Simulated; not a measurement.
# MgCd4Te: one candidate of a structure search, part 2 of 3

Aim: relax a trial structure of MgCd4Te and see where it ends.

DFT PBE, scalar-relativistic, plane waves, PAW. The steps go on from the part before.

**3. Full relaxation**

The input, input.yaml:

```yaml
crystal:
  lattice:
    - [0.0, 4.27460156, 4.27460156]
    - [4.27460156, 0.0, 4.27460156]
    - [4.27460156, 4.27460156, 0.0]
  atoms:
    - { symbol: Mg, position: [0.75, 0.75, 0.75] }
    - { symbol: Cd, position: [0.87460107, 0.37513298, 0.37513298] }
    - { symbol: Cd, position: [0.37513298, 0.37513298, 0.37513298] }
    - { symbol: Cd, position: [0.37513298, 0.87460107, 0.37513298] }
    - { symbol: Cd, position: [0.37513298, 0.37513298, 0.87460107] }
    - { symbol: Te, position: [0.0, 0.0, 0.0] }
basis:
  ecutwfc: 420
kpoints:
  mp_grid: { grid: [8, 8, 8] }
hamiltonian:
  xc: pbe
scf:
  occupations: { method: gaussian, width: 0.1 }
output:
  forces: true
  stress: true
  eigenvalues: true
  write_density: true
  write_potential: true
  elf: true
  volumetric_format: npy
relax:
  adjacent_minimum: "off"
  f_tol: 0.01
  max_steps: 80
  cell: { stress_tol: 0.05 }
```

Started as:

```bash
$ dft run input.yaml --threads 1 --pin off --max-ram 2560MiB --backend cpu --events-out ev --progress --plain --runs-dir out
```

The log of the run:

```text
Warning: RAYON_NUM_THREADS=1 ignored (pool sized by the plan → 1); use --threads N
Engine: dft, x86_64-unknown-linux-gnu
Pseudopotentials: kind: paw
Pseudopotential: Mg, paw, valence charge 10, recommended cutoff 420 eV (normal), Mg.paw
Pseudopotential: Cd, paw, valence charge 20, recommended cutoff 420 eV (normal), Cd.paw
Pseudopotential: Te, paw, valence charge 16, recommended cutoff 420 eV (normal), Te.paw
Functional definition: PBE
  parameter kappa = 0.804
  parameter beta = 0.06672455060314922
  exchange = pbe_x(kappa = kappa, mu = beta*pi^2/3)
  correlation = pbe_c(beta = beta)
Crystal: 6 atoms, lattice volume = 156.213 Å³
Basis set: ecut = 420 eV, 3119 PW (Γ), exchange–correlation on 90×90×90 points (8 copies of the dense FFT grid, shifted against one another)
Bands: 64, of which v1, the nominal top of the filled ones, is band 53 counted from 1 (52 counted from 0)
Symmetry: 24 space group operations
Space group: F-43m (ITA 216), of the structure as read, at distance tolerance 5.4e-5 Å
k-points: 29 of 512 (time reversal used)
Non-local potential: Mg, projectors of the file, l = 0: 3, l = 1: 2, l = 2: 1
Non-local potential: Cd, projectors of the file, l = 0: 3, l = 1: 2, l = 2: 2, l = 3: 1
Non-local potential: Te, projectors of the file, l = 0: 2, l = 1: 2, l = 2: 2, l = 3: 2
PAW form: soft (Blöchl's): semilocal exchange-correlation on the pseudo side does not see the compensation charge
PAW one-centre angular grid: Mg, 110 points (default); XC on 64 Gauss nodes
PAW one-centre angular grid: Cd, 590 points (default); XC on 64 Gauss nodes
PAW one-centre angular grid: Te, 590 points (default); XC on 64 Gauss nodes
Initial density: superposition of atomic densities (neutral atoms: chi_scale 0, normalization atom), corrected by the library's trained network
Initial wavefunctions: pseudopotential atomic-orbital guess
Functional: x = pbe(κ = 0.804, μ = 0.2195149727645171), c = pbe(β = 0.06672455060314922)
SCF iter   1: F=—  HF=-41921.022843 eV  |F-HF|=—  |Δ(HF+E_count)|=         —  Δρ=9.21e-4  dr2=1.64e-3  ethr=1.77e-3  ⟨swp⟩=6.9  Hψ=6665  notcnv=0  defer=12
preconditioner: auto → Kerker (q_TF=auto, 2.558 Å⁻¹)  [metal: Δε(μ)=0.049 eV  Ē_g=11.093 eV  σ=0.100 eV  W_gap=0.26  n_scr=58 (ndim 8)  ℏωp=22.2 eV  f_vac=0.000  D(μ)=3.08/eV (n_scr^D=14)]
SCF iter   2: F=—  HF=-41921.023902 eV  |F-HF|=—  |Δ(HF+E_count)|=   1.06e-3  Δρ=5.67e-4  dr2=5.25e-4  ethr=1.55e-6  ⟨swp⟩=3.4  Hψ=4111  notcnv=0  defer=18
SCF iter   3: F=—  HF=-41921.024181 eV  |F-HF|=—  |Δ(HF+E_count)|=   2.78e-4  Δρ=1.74e-4  dr2=7.56e-5  ethr=4.95e-7  ⟨swp⟩=2.0  Hψ=2580  notcnv=0  defer=18
SCF iter   4: F=—  HF=-41921.024255 eV  |F-HF|=—  |Δ(HF+E_count)|=   7.38e-5  Δρ=5.19e-5  dr2=6.32e-6  ethr=7.13e-8  ⟨swp⟩=2.0  Hψ=2725  notcnv=0  defer=18
SCF iter   5: F=—  HF=-41921.024254 eV  |F-HF|=—  |Δ(HF+E_count)|=   4.27e-7  Δρ=1.68e-5  dr2=7.19e-7  ethr=5.96e-9  ⟨swp⟩=2.0  Hψ=3191  notcnv=0  defer=18
SCF iter   6: F=-41921.024254 eV  HF=-41921.024254 eV  |F-HF|=1.97e-8  |Δ(HF+E_count)|=   4.22e-8  Δρ=6.09e-6  dr2=4.91e-8  ethr=9.43e-11  ⟨swp⟩=12.9  Hψ=14877  notcnv=0
SCF 1 converged in 6 iterations: F = -41921.024254 eV  dr2 = 4.91e-8
relax step   1: F+E_penalty+E_count = -41921.02425406 eV  Δ(F+E_penalty+E_count) = +0.000e0 eV  max|allowed force component| = 3.694e-2 eV/Å  Δτ_max = 0.0000 Å  P = -1.177 GPa  Ω = 156.213 Å³  (6 SCF iters, dr2 threshold 1.00e-7 eV, accepted)
Crystal: 6 atoms, lattice volume = 151.796 Å³
Basis set: ecut = 420 eV, 2975 PW (Γ), exchange–correlation on 90×90×90 points (8 copies of the dense FFT grid, shifted against one another)
Initial density: handed on by an earlier stage of this run
Initial wavefunctions: those handed on with the density
iter 1 solved again at ethr=5.42e-6 eV; its pass at ethr=3.10e-3 eV (dr2=5.75e-3 eV) is discarded
SCF iter   1: F=—  HF=-41921.047146 eV  |F-HF|=—  |Δ(HF+E_count)|=         —  Δρ=1.25e-3  dr2=6.05e-3  ethr=5.42e-6  ⟨swp⟩=1.9  Hψ=9101  notcnv=0
preconditioner: auto → Kerker (q_TF=auto, 2.570 Å⁻¹)  [metal: Δε(μ)=0.043 eV  Ē_g=11.211 eV  σ=0.100 eV  W_gap=0.23  n_scr=50 (ndim 8)  ℏωp=22.6 eV  f_vac=0.000  D(μ)=2.99/eV (n_scr^D=14)]
SCF iter   2: F=—  HF=-41921.046059 eV  |F-HF|=—  |Δ(HF+E_count)|=   1.09e-3  Δρ=6.61e-4  dr2=2.13e-3  ethr=5.42e-6  ⟨swp⟩=1.0  Hψ=1856  notcnv=0
SCF iter   3: F=—  HF=-41921.045550 eV  |F-HF|=—  |Δ(HF+E_count)|=   5.09e-4  Δρ=1.63e-4  dr2=1.13e-4  ethr=2.01e-6  ⟨swp⟩=2.0  Hψ=2161  notcnv=0
SCF iter   4: F=—  HF=-41921.045561 eV  |F-HF|=—  |Δ(HF+E_count)|=   1.05e-5  Δρ=7.14e-5  dr2=1.39e-5  ethr=1.07e-7  ⟨swp⟩=2.0  Hψ=2606  notcnv=0
SCF iter   5: F=—  HF=-41921.045557 eV  |F-HF|=—  |Δ(HF+E_count)|=   3.47e-6  Δρ=2.91e-5  dr2=1.29e-6  ethr=1.31e-8  ⟨swp⟩=2.0  Hψ=2697  notcnv=0
SCF iter   6: F=-41921.045557 eV  HF=-41921.045557 eV  |F-HF|=8.87e-8  |Δ(HF+E_count)|=   2.17e-7  Δρ=9.28e-6  dr2=1.17e-7  ethr=5.66e-10  ⟨swp⟩=11.3  Hψ=13327  notcnv=0
SCF 2 converged in 6 iterations: F = -41921.045557 eV  dr2 = 1.17e-7
relax step   2: F+E_penalty+E_count = -41921.04555686 eV  Δ(F+E_penalty+E_count) = -2.130e-2 eV  max|allowed force component| = 9.018e-3 eV/Å  Δτ_max = 0.0077 Å  P = -0.193 GPa  Ω = 151.796 Å³  energy of the carried Pulay correction = +1.170e-3 eV  (6 SCF iters, dr2 threshold 6.00e-7 eV, accepted)
Crystal: 6 atoms, lattice volume = 150.906 Å³
Basis set: ecut = 420 eV, 2891 PW (Γ), exchange–correlation on 90×90×90 points (8 copies of the dense FFT grid, shifted against one another)
iter 1 solved again at ethr=2.06e-7 eV; its pass at ethr=3.10e-3 eV (dr2=2.19e-4 eV) is discarded
SCF iter   1: F=—  HF=-41921.046210 eV  |F-HF|=—  |Δ(HF+E_count)|=         —  Δρ=2.56e-4  dr2=2.49e-4  ethr=2.06e-7  ⟨swp⟩=3.0  Hψ=7964  notcnv=0
preconditioner: auto → Kerker (q_TF=auto, 2.572 Å⁻¹)  [metal: Δε(μ)=0.047 eV  Ē_g=11.253 eV  σ=0.100 eV  W_gap=0.25  n_scr=50 (ndim 8)  ℏωp=22.6 eV  f_vac=0.000  D(μ)=3.00/eV (n_scr^D=14)]
SCF iter   2: F=—  HF=-41921.046161 eV  |F-HF|=—  |Δ(HF+E_count)|=   4.97e-5  Δρ=1.34e-4  dr2=8.56e-5  ethr=2.06e-7  ⟨swp⟩=1.1  Hψ=1859  notcnv=0
SCF iter   3: F=—  HF=-41921.046243 eV  |F-HF|=—  |Δ(HF+E_count)|=   8.18e-5  Δρ=3.99e-5  dr2=6.78e-6  ethr=8.08e-8  ⟨swp⟩=2.0  Hψ=1981  notcnv=0
SCF iter   4: F=—  HF=-41921.046241 eV  |F-HF|=—  |Δ(HF+E_count)|=   1.58e-6  Δρ=1.70e-5  dr2=8.38e-7  ethr=6.40e-9  ⟨swp⟩=2.0  Hψ=2659  notcnv=0
SCF iter   5: F=-41921.046241 eV  HF=-41921.046241 eV  |F-HF|=1.77e-8  |Δ(HF+E_count)|=   2.20e-7  Δρ=4.91e-6  dr2=4.17e-8  ethr=8.78e-11  ⟨swp⟩=7.9  Hψ=13157  notcnv=0
SCF 3 converged in 5 iterations: F = -41921.046241 eV  dr2 = 4.17e-8
relax step   3: F+E_penalty+E_count = -41921.04624072 eV  Δ(F+E_penalty+E_count) = -6.839e-4 eV  max|allowed force component| = 9.545e-3 eV/Å  Δτ_max = 0.0026 Å  P = +0.033 GPa  Ω = 150.906 Å³  energy of the carried Pulay correction = +1.410e-3 eV  (5 SCF iters, dr2 threshold 9.31e-8 eV, accepted)
Basis set: ecut = 420 eV, 2891 PW (Γ), exchange–correlation on 80×80×80 points (8 copies of the dense FFT grid, shifted against one another)
Initial wavefunctions: pseudopotential atomic-orbital guess (no wavefunctions were taken with the density)
iter 1 solved again at ethr=3.05e-8 eV; its pass at ethr=3.10e-3 eV (dr2=3.23e-5 eV) is discarded
SCF iter   1: F=—  HF=-41921.044766 eV  |F-HF|=—  |Δ(HF+E_count)|=         —  Δρ=7.64e-5  dr2=1.48e-6  ethr=3.05e-8  ⟨swp⟩=4.0  Hψ=11666  notcnv=0
preconditioner: auto → Kerker (q_TF=auto, 2.572 Å⁻¹)  [metal: Δε(μ)=0.049 eV  Ē_g=11.257 eV  σ=0.100 eV  W_gap=0.27  n_scr=50 (ndim 8)  ℏωp=22.6 eV  f_vac=0.000  D(μ)=3.00/eV (n_scr^D=14)]
SCF iter   2: F=—  HF=-41921.044774 eV  |F-HF|=—  |Δ(HF+E_count)|=   7.78e-6  Δρ=3.74e-5  dr2=4.29e-7  ethr=1.40e-9  ⟨swp⟩=2.0  Hψ=3176  notcnv=0
SCF iter   3: F=—  HF=-41921.044775 eV  |F-HF|=—  |Δ(HF+E_count)|=   3.42e-7  Δρ=1.01e-5  dr2=4.39e-8  ethr=4.04e-10  ⟨swp⟩=3.0  Hψ=3100  notcnv=0
SCF iter   4: F=—  HF=-41921.044775 eV  |F-HF|=—  |Δ(HF+E_count)|=   1.87e-8  Δρ=8.61e-7  dr2=2.06e-9  ethr=4.14e-11  ⟨swp⟩=2.0  Hψ=2633  notcnv=0
SCF iter   5: F=—  HF=-41921.044775 eV  |F-HF|=—  |Δ(HF+E_count)|=  9.46e-11  Δρ=1.95e-7  dr2=2.25e-10  ethr=1.94e-12  ⟨swp⟩=2.1  Hψ=2631  notcnv=0
SCF iter   6: F=-41921.044775 eV  HF=-41921.044775 eV  |F-HF|=7.28e-12  |Δ(HF+E_count)|=  4.37e-11  Δρ=1.05e-7  dr2=1.79e-11  ethr=1.00e-12  ⟨swp⟩=8.2  Hψ=9007  notcnv=0
SCF 4 converged in 6 iterations: F = -41921.044775 eV  dr2 = 1.79e-11
relax step   4: F+E_penalty+E_count = -41921.04477459 eV  Δ(F+E_penalty+E_count) = +1.466e-3 eV  max|allowed force component| = 9.547e-3 eV/Å  Δτ_max = 0.0000 Å  P = +0.036 GPa  Ω = 150.906 Å³  stress off target by 3.60e-2 GPa  SCF on the basis re-selected at this cell (its energy is not comparable with the rows above)  (6 SCF iters)
basis re-selected at this cell: Δ(F+E_penalty+E_count) = +1.466e-3 eV, ΔP = +0.003 GPa vs the last step (what re-selecting the basis moved, of the pressure what is left beyond the Pulay correction that the steps carried, after the strain that the cell walked since its last selection, with what the two solves' SCF thresholds leave and, on support functions, any second-order correction that the steps lacked; it is no measure of the basis error at this ecutwfc). The dense FFT grid was sized anew with the basis: this SCF ran on 40×40×40 points, the steps before it on 45×45×45, so part of this shift can come from that change (see relax.cell in the input reference). This SCF's stress stands 3.60e-2 GPa from its target on what of the cell is left free (relax.cell.stress_tol is 5.00e-2 GPa) and its largest allowed force component is 9.55e-3 eV/Å (relax.f_tol is 1.00e-2 eV/Å): within both
SCF converged after 6 iterations
Free energy (F): -41921.044775 eV
Harris-Foulkes:  -41921.044775 eV  (|F-HF|=7.28e-12)
Internal energy: -41921.029761 eV  (E = F + TS)
E sigma→0 (E₀):  -41921.037268 eV
Entropy (-TS):   -0.015013 eV (-2.502 meV/atom)
Fermi energy:    11.225494 eV
--- Per-component energies (eV) ---
  E_band       = -2386.075411
  E_kinetic    = 2273.205439
  E_local      = -16553.586146  (includes V_loc(G=0)·N_el)
  E_nonlocal   = -86.070491
  E_hartree    = 7786.071020
  E_xc         = -859.859727
  E_vxc        = -1027.606311  (∫ρ·V_xc dr)
  E_paw        = -21284.283990  (= ΣΔE_a)
  E_vpaw       = -2564.160192  (= ΣTr[D̂ρ^β])
  E_aug_tail   = -0.000140  (compensation charges beyond the density's cutoff)
  E_ewald      = -13196.505726
  E_smearing   = -0.015013  (= −TS)
  E_closure    = -0.000000  (closes the sum)
  Σ components = -41921.044775   (vs F -41921.044775, Δ=0.00e0)
--- Forces (eV/Å), atoms counted from 1 ---
  atom   1  Mg     0.00000000     0.00000000     0.00000000
  atom   2  Cd     0.00954672    -0.00954672    -0.00954672
  atom   3  Cd     0.00954672     0.00954672     0.00954672
  atom   4  Cd    -0.00954672     0.00954672    -0.00954672
  atom   5  Cd    -0.00954672    -0.00954672     0.00954672
  atom   6  Te     0.00000000     0.00000000     0.00000000
  max |Σ_I F_I| component: 1.71e-17 eV/Å
--- Stress (GPa, compression-positive) ---
        0.035971      -0.000000      -0.000000
       -0.000000       0.035971       0.000000
       -0.000000       0.000000       0.035971
  P = ⅓ Tr σ = 0.0360 GPa (0.360 kbar)
--- Band table (eV; the first three rows and the last of 29) ---
  k-point 0: bands = ["-91.8304", "-91.8265", "-91.8265", "-91.8265", "-65.7729", "-52.9291", "-52.8947", "-52.8947", "-52.8947", "-52.8808", "-52.8808", "-52.8648", "-52.8648", "-52.8648", "-52.8625", "-52.8625", "-52.8625", "-32.5285", "-32.5285", "-32.5285", "-25.9068", "-25.9068", "-25.9068", "-25.9057", "-25.9057", "-0.2506", "1.0705", "1.5756", "1.5756", "1.5756", "1.7174", "1.7174", "2.0040", "2.0040", "2.0040", "2.5332", "2.5332", "2.5332", "2.5810", "2.5810", "2.6534", "2.6534", "2.6534", "3.0491", "3.0491", "3.0491", "5.0053", "8.3342", "8.3342", "8.3342", "9.3908", "10.6282", "10.6282", "10.6282", "11.8760", "12.0229", "12.0229", "12.0229", "12.2104", "12.2104", "17.6355", "17.6355", "17.6355", "20.5796"]
  k-point 1: bands = ["-91.8302", "-91.8266", "-91.8265", "-91.8265", "-65.7729", "-52.9278", "-52.8946", "-52.8942", "-52.8942", "-52.8805", "-52.8805", "-52.8663", "-52.8652", "-52.8652", "-52.8630", "-52.8630", "-52.8625", "-32.5285", "-32.5285", "-32.5285", "-25.9068", "-25.9068", "-25.9068", "-25.9057", "-25.9057", "-0.2277", "1.1105", "1.5878", "1.6035", "1.6035", "1.7368", "1.7368", "2.0164", "2.0230", "2.0230", "2.5180", "2.5180", "2.5324", "2.5705", "2.5705", "2.6031", "2.6509", "2.6509", "2.9929", "2.9929", "3.0491", "4.9404", "8.1025", "8.2833", "8.2833", "9.0979", "10.7258", "10.7258", "10.7415", "11.3636", "11.3636", "11.9151", "13.0272", "13.1855", "13.1855", "16.9714", "17.4766", "17.4766", "19.6434"]
  k-point 2: bands = ["-91.8299", "-91.8269", "-91.8265", "-91.8265", "-65.7729", "-52.9243", "-52.8943", "-52.8929", "-52.8929", "-52.8794", "-52.8794", "-52.8701", "-52.8669", "-52.8669", "-52.8637", "-52.8637", "-52.8625", "-32.5285", "-32.5285", "-32.5285", "-25.9068", "-25.9068", "-25.9068", "-25.9057", "-25.9057", "-0.1719", "1.2120", "1.6293", "1.6565", "1.6565", "1.8152", "1.8152", "2.0547", "2.0806", "2.0806", "2.4571", "2.4571", "2.4678", "2.5306", "2.5559", "2.5559", "2.6429", "2.6429", "2.8446", "2.8446", "3.0491", "4.7706", "7.4376", "8.1850", "8.1850", "9.0868", "10.3952", "10.3952", "10.6170", "11.6321", "11.6321", "12.9680", "14.3446", "14.3446", "14.5009", "15.8845", "16.7653", "16.7653", "19.1681"]
  k-point 28: bands = ["-91.8285", "-91.8283", "-91.8265", "-91.8265", "-65.7729", "-52.9079", "-52.9059", "-52.8864", "-52.8861", "-52.8779", "-52.8770", "-52.8745", "-52.8739", "-52.8677", "-52.8674", "-52.8663", "-52.8662", "-32.5285", "-32.5285", "-32.5285", "-25.9068", "-25.9068", "-25.9068", "-25.9057", "-25.9057", "-0.0536", "1.7159", "1.7424", "1.7690", "1.7760", "2.0613", "2.0663", "2.0755", "2.1387", "2.2380", "2.2392", "2.3270", "2.3662", "2.3965", "2.4101", "2.5065", "2.5090", "2.6092", "2.6827", "2.6935", "2.6963", "5.2935", "5.4836", "6.3484", "8.8241", "9.1200", "9.8864", "10.9021", "12.1094", "12.5204", "13.7273", "14.4429", "15.2776", "15.4040", "15.4930", "15.6050", "16.2828", "18.1039", "18.1998"]
--- Relaxed structure (3 steps of the walk, 3 accepted, 1 SCFs on fresh bases) ---
  F+E_penalty+E_count = -41921.04477459 eV   max|allowed force component| = 9.547e-3 eV/Å   (the final SCF, on the basis selected at the relaxed cell)
  cell:  # Å, volume = 150.9055 Å³
    - [4.076297626316473e-34, 4.225632197837825, 4.225632197837825]
    - [4.225632197837825, 1.7961186415956957e-33, 4.225632197837825]
    - [4.225632197837825, 4.225632197837825, 2.4330401457076445e-33]
  atoms:
    - { symbol: Mg, position: [0.7499999999999999, 0.7499999999999999, 0.7499999999999999] }
    - { symbol: Cd, position: [0.87356289396583, 0.3754790353447233, 0.3754790353447234] }
    - { symbol: Cd, position: [0.3754790353447234, 0.3754790353447234, 0.3754790353447234] }
    - { symbol: Cd, position: [0.3754790353447234, 0.8735628939658299, 0.3754790353447234] }
    - { symbol: Cd, position: [0.3754790353447234, 0.3754790353447234, 0.8735628939658299] }
    - { symbol: Te, position: [-2.5480656846298114e-17, -2.5429929209709437e-17, -2.5438383815807546e-17] }
```

Wall time 84 s (1 thread of Intel Xeon Platinum 8375C at 2.90GHz (Ice Lake), shared host); peak memory 0.61 GiB.

Step by step:

```
step  E - E(step 1) (eV/cell)  largest force component (eV/Å)  pressure (GPa)  volume (Å³)
   1                   0.0000                          0.0369           -1.18       156.21
   2                  -0.0213                          0.0090           -0.19       151.80
   3                  -0.0220                          0.0095            0.03       150.91
   4                  -0.0205                          0.0095            0.04       150.91
```

Step 1 is the start. Step 4 repeats the geometry before it on a plane-wave basis chosen anew for that cell, so its energy need not be comparable with the rows above.

Lengths and angles in the start's conventional setting:

|  | before | after | change |
| --- | --- | --- | --- |
| a (Å) | 8.549 | 8.451 | -1.1 % |
| b (Å) | 8.549 | 8.451 | -1.1 % |
| c (Å) | 8.549 | 8.451 | -1.1 % |
| volume (Å³/atom) | 26.04 | 25.15 | -3.4 % |
| shortest distance (Å) | 3.019 | 2.977 | -1.4 % |
| space group (0.01 Å) | F-43m | F-43m | same |

The run keeps the 24 symmetry operations of the start, so it could not have lowered the symmetry.

The maps below are laid out on this run's own conventional cell (a, b, c = 8.451, 8.451, 8.451 Å).

Density in a lattice plane of the grid's cell (edges 8.45 and 8.45 Å, at 0.125 of the third edge), which holds Cd.

Ten even steps from ' ' (0.06 e/Å³) to '@' (20.36 e/Å³):
```
                ..::..                          
              ..**@@**..                        
              ..++@@**..                        
                ..::..                          
                                                
    ..::..                                      
  ..**@@++..                                    
  ..**@@**..                                    
    ..::..                                      
                                                
                                        ..::..  
                                      ..**@@**..
                                      ..++@@**..
                                        ..::..  
                                                
                            ..::..              
                          ..**@@++..            
                          ..**@@**..            
                            ..::..              
                                                
```
Columns run along the first of these edges and rows up along the second, over one cell in 24 and 20 even steps from the bottom left corner. Atoms in the plane (fractional): Cd at (0.38, 0.88), Cd at (0.88, 0.38), Cd at (0.12, 0.62), Cd at (0.62, 0.12).

ELF in the same plane.

Ten even steps from ' ' (0.08) to '@' (0.82):
```
******==......::==++==::..::::::::::....::++####
****==::......==##@@##==..::::------::..::==****
--::..........==##@@##==....----==--::::::::----
..............::==++==::....::----..    ..::....
............................::::..      ..::::..
..::==++==::..................::..    ..----::..
..==##@@##==..........::------::::::::--==----..
..==##@@##==......::==********==::..::------::::
..::==++==::......==******####++::....::::::::::
................::++**********++::..............
..::::::::::....::++####******==......::==++==::
..::::------::..::==********==::......==##@@##==
....----==--::::::::------::..........==##@@##==
....::----..    ..::..................::==++==::
....::::..      ..::::..........................
......::..    ..----::....::==++==::............
------::::::::--==----....==##@@##==..........::
******==::..::------::::..==##@@##==......::==**
**####++::....::::::::::..::==++==::......==****
******++::..............................::++****
```
Columns run along the first of these edges and rows up along the second, over one cell in 24 and 20 even steps from the bottom left corner. Atoms in the plane (fractional): Cd at (0.38, 0.88), Cd at (0.88, 0.38), Cd at (0.12, 0.62), Cd at (0.62, 0.12).

Both are smooth fields of the valence electrons: close to the nuclei they are not physical.

Outside the cores ELF peaks at 0.64 beside Te, off the lines to its neighbours, 1.3 Å from Te.

(Continued in part 3 of 3.)
